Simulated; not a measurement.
**MgGeAs2: short molecular dynamics**

Program: an electronic-structure code. Level of theory: DFT PBEsol, scalar-relativistic, plane waves, PAW. These are calculated values, not measurements.

### Step 1. The structure to begin with

It takes space group I-42d (No. 122, tetragonal). The conventional cell has a = 5.959 Å, b = 5.959 Å, c = 11.106 Å, α = 90.00°, β = 90.00°, γ = 90.00°. Mg (site symmetry -4) is surrounded by 4 As at 2.61 Å. Around Ge (site symmetry -4) lie 4 As at 2.44 Å. Around As (site symmetry 2) lie 2 Ge at 2.44 Å and 2 Mg at 2.61 Å.

Coordinates:

```cif
data_structure
_symmetry_space_group_name_H-M 'I-42d'
_symmetry_Int_Tables_number 122
_cell_length_a 5.9590
_cell_length_b 5.9590
_cell_length_c 11.1065
_cell_angle_alpha 90.000
_cell_angle_beta 90.000
_cell_angle_gamma 90.000
_cell_volume 394.39
loop_
_atom_site_label
_atom_site_type_symbol
_atom_site_symmetry_multiplicity
_atom_site_Wyckoff_symbol
_atom_site_fract_x
_atom_site_fract_y
_atom_site_fract_z
_atom_site_occupancy
Mg1 Mg 4 a 0.00000 0.50000 0.25000 1
Ge1 Ge 4 b 0.50000 0.50000 0.00000 1
As1 As 8 d 0.27490 0.75000 0.12500 1
```

Source of the structure: the Materials Project (structure only). Such an entry need not be the stable form.

### Step 2. Quick check of gap, pressure and forces

The input, input.yaml:

```yaml
crystal:
  lattice:
    - [-2.979501595, 2.979501595, 5.5532287]
    - [2.979501595, -2.979501595, 5.5532287]
    - [2.979501595, 2.979501595, -5.5532287]
  atoms:
    - { symbol: Mg, position: [0.75, 0.25, 0.5] }
    - { symbol: Mg, position: [0.0, 0.0, 0.0] }
    - { symbol: Ge, position: [0.5, 0.5, 0.0] }
    - { symbol: Ge, position: [0.25, 0.75, 0.5] }
    - { symbol: As, position: [0.875, 0.39989683, 0.02489683] }
    - { symbol: As, position: [0.60010317, 0.625, 0.47510317] }
    - { symbol: As, position: [0.375, 0.85010317, 0.97510317] }
    - { symbol: As, position: [0.14989683, 0.125, 0.52489683] }
basis:
  ecutwfc: 420
kpoints:
  mp_grid: { grid: [4, 4, 4] }
hamiltonian:
  xc: pbesol
scf:
  occupations: { method: gaussian, width: 0.1 }
output:
  forces: true
  stress: true
  eigenvalues: true
```

The run is started by

```sh
> dft run input.yaml --threads 4 --pin off --max-ram 5120MiB --backend cpu --events-out ev --progress --plain --runs-dir out
```

Q: Estimate wall time and peak memory on 4 threads of Intel Xeon 6975P-C (Granite Rapids), shared host.

About 2.1 s, with a peak of 0.68 GiB.
